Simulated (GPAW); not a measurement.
MoI:

```
CELL_PARAMETERS angstrom
0.00000 3.17885 3.17885
3.17885 0.00000 3.17885
3.17885 3.17885 0.00000
ATOMIC_POSITIONS crystal
Mo 0.00000 0.00000 0.00000
I 0.75000 0.75000 0.75000
```

The cell was built by a generator and needn't be a form met in nature.

```yaml
Program: GPAW 26.7.0
Task: relaxation of cell and atoms
Functional: PBE
Potentials_or_basis: GPAW PAW data sets (gpaw-data 1.2.1)
Cutoff: 600 eV
Basis: pw
k_mesh: 7 × 7 × 7
Occupations: fermi-dirac, width 0.05 eV
Spin: no spin polarisation
Hubbard_terms: Mo d U = 3 eV
```

At the start: pressure -1.2 GPa; volume 32.12 Å³/atom.

Problem. How do energy, volume and symmetry change on relaxing?

Solution. Over 3 steps the energy falls by 3.2 meV/atom and the volume is 31.25 Å³/atom (-2.7 %); space group F-43m (No. 216, to 0.05 Å).

Step by step:
```tsv
step	energy change (eV)	largest force (eV/Å)	pressure (GPa)	volume (Å³)
1	0.0000	0.0000	-1.23	64.25
2	-0.0023	0.0000	-1.00	63.91
3	-0.0065	0.0000	0.05	62.51
```

Final structure:
```
Mo I
1.0
     0.00000    3.14997    3.14997
     3.14997    0.00000    3.14997
     3.14997    3.14997    0.00000
Mo I
1 1
Direct
  0.00000 0.00000 0.00000
  0.75000 0.75000 0.75000
```

Caveat: the real-space grid changes only in steps as the cell moves; an odd number of electrons without spin polarisation forces a metal; a magnetic or distorted state may lie lower; U without spin polarisation on a metal has little footing.

The PBE+U cell relaxation behind this (2 atoms in its input) needed 66 s on one thread of Arm Neoverse V1. The host was shared, so the time is rough.
